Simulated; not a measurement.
# TiPd: the cost of one run

Computed with an electronic-structure code (DFT PBE, scalar-relativistic, plane waves, PAW, unless a step's input says otherwise).

1 further run of the same task is left out (set aside as unsound or not needed).

### 1 The system as given

It takes space group Pm-3m (No. 221, cubic). Conventional cell: a = 3.110 Å, b = 3.110 Å, c = 3.110 Å, α = 90.00°, β = 90.00°, γ = 90.00°. Ti (site symmetry m-3m) is surrounded by 8 Rh at 2.69 Å. Rh (site symmetry m-3m) has 8 Ti at 2.69 Å as nearest neighbours.

Coordinates:

```cif
data_structure
_symmetry_space_group_name_H-M 'P 1'
_symmetry_Int_Tables_number 1
_cell_length_a 3.1097
_cell_length_b 3.1097
_cell_length_c 3.1097
_cell_angle_alpha 90.000
_cell_angle_beta 90.000
_cell_angle_gamma 90.000
_cell_volume 30.07
loop_
_atom_site_label
_atom_site_type_symbol
_atom_site_fract_x
_atom_site_fract_y
_atom_site_fract_z
_atom_site_occupancy
Ti1 Ti 0.50000 0.50000 0.50000 1
Rh1 Rh 0.00000 0.00000 0.00000 1
```

It goes back to an entry of the Materials Project, which need not be the stable form.

It is the result of an earlier relaxation at this level (volume 15.04 Å³/atom; gap on the mesh: none (metal)).

### 2 Swap Rh → Pd

The start of TiPd: fractional positions of relaxed TiRh, cell scaled by 0.993, a guess from tabulated radii.

### 3 Quick check of gap, pressure and forces (TiPd)

Contents of input.yaml:

```yaml
crystal:
  lattice:
    - [3.0884332247, 0.0, 0.0]
    - [0.0, 3.0884332247, 0.0]
    - [0.0, 0.0, 3.0884332247]
  atoms:
    - { symbol: Ti, position: [0.5, 0.5, 0.5] }
    - { symbol: Pd, position: [0.0, 0.0, 0.0] }
basis:
  ecutwfc: 420
kpoints:
  mp_grid: { grid: [6, 6, 6] }
hamiltonian:
  xc: pbe
scf:
  occupations: { method: gaussian, width: 0.1 }
output:
  forces: true
  stress: true
  eigenvalues: true
```

On the command line:

```bash
dft run input.yaml --threads 1 --pin off --max-ram 1331MiB --backend cpu --events-out ev --progress --plain --runs-dir out
```

What time and memory should one allow on 1 thread of an Arm CPU, shared host?

About 1.6 s, with a peak of 0.31 GiB.
